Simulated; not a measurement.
# YMn4Al8: the cost of one run

Method: DFT PBE, scalar-relativistic, plane waves, PAW.

## 1. The starting structure

The structure is tetragonal, space group I4/mmm (No. 139). Conventional cell: a = 8.783 Å, b = 8.783 Å, c = 5.169 Å, α = 90.00°, β = 90.00°, γ = 90.00°. Around Y (site symmetry 4/mmm) lie 12 Al at 2.96 to 3.25 Å and 8 Mn at 3.36 Å. Mn (site symmetry 2/m) is surrounded by 8 Al at 2.56 to 2.66 Å and 2 Mn at 2.58 Å. Al (site symmetry m2m) is surrounded by 4 Mn at 2.66 Å and 5 Al at 2.76 to 2.87 Å and 1 Y at 2.96 Å. Around Al (site symmetry m2m) lie 4 Mn at 2.56 Å and 6 Al at 2.76 to 2.81 Å.

Structure file:

```
CELL_PARAMETERS angstrom
-4.39140 4.39140 2.58431
4.39140 -4.39140 2.58431
4.39140 4.39140 -2.58431
ATOMIC_POSITIONS crystal
Y 0.00000 0.00000 0.00000
Mn 0.50000 0.50000 0.50000
Mn 0.50000 0.00000 0.00000
Mn 0.00000 0.50000 0.00000
Mn 0.00000 0.00000 0.50000
Al 0.00000 0.33679 0.33679
Al 0.33679 0.00000 0.33679
Al 0.66321 0.00000 0.66321
Al 0.00000 0.66321 0.66321
Al 0.50000 0.27487 0.77487
Al 0.27487 0.50000 0.77487
Al 0.72513 0.50000 0.22513
Al 0.50000 0.72513 0.22513
```

This cell comes from an earlier session at PBE: 15.334 Å³/atom at -0.01 GPa, on a 8×8×8 mesh.

## 2. Antiferromagnetic, in the cell as typed

input.yaml reads:

```yaml
crystal:
  lattice:
    - [-4.3914004495, 4.3914004495, 2.5843062292]
    - [4.3914004495, -4.3914004495, 2.5843062292]
    - [4.3914004495, 4.3914004495, -2.5843062292]
  atoms:
    - { symbol: "Y", position: [0.0, 0.0, 0.0] }
    - { symbol: Mn, position: [0.5, 0.5, 0.5], spin: 3.5 }
    - { symbol: Mn, position: [0.5, 0.0, 0.0], spin: -3.5 }
    - { symbol: Mn, position: [0.0, 0.5, 0.0], spin: -3.5 }
    - { symbol: Mn, position: [0.0, 0.0, 0.5], spin: 3.5 }
    - { symbol: Al, position: [0.0, 0.336794254, 0.336794254] }
    - { symbol: Al, position: [0.336794254, 0.0, 0.336794254] }
    - { symbol: Al, position: [0.663205746, 0.0, 0.663205746] }
    - { symbol: Al, position: [0.0, 0.663205746, 0.663205746] }
    - { symbol: Al, position: [0.5, 0.2748685628, 0.7748685628] }
    - { symbol: Al, position: [0.2748685628, 0.5, 0.7748685628] }
    - { symbol: Al, position: [0.7251314372, 0.5, 0.2251314372] }
    - { symbol: Al, position: [0.5, 0.7251314372, 0.2251314372] }
basis:
  ecutwfc: 420
  ecutrho_ratio: 4
kpoints:
  mp_grid: { grid: [8, 8, 8] }
hamiltonian:
  xc: pbe
scf:
  occupations: { method: gaussian, width: 0.05 }
  lower_state_search: "off"
output:
  forces: true
  stress: true
  eigenvalues: true
  populations: true
magnetization:
  spin_polarized: true
```

Launch:

```sh
> dft run input.yaml --threads 8 --pin off --max-ram 22528MiB --backend cpu --events-out ev --progress --plain --runs-dir out
```

Q: Estimate wall time and peak memory on 8 threads of AMD EPYC 9R45 (Zen 5), shared host.

About 13 s, with a peak of 2.2 GiB.
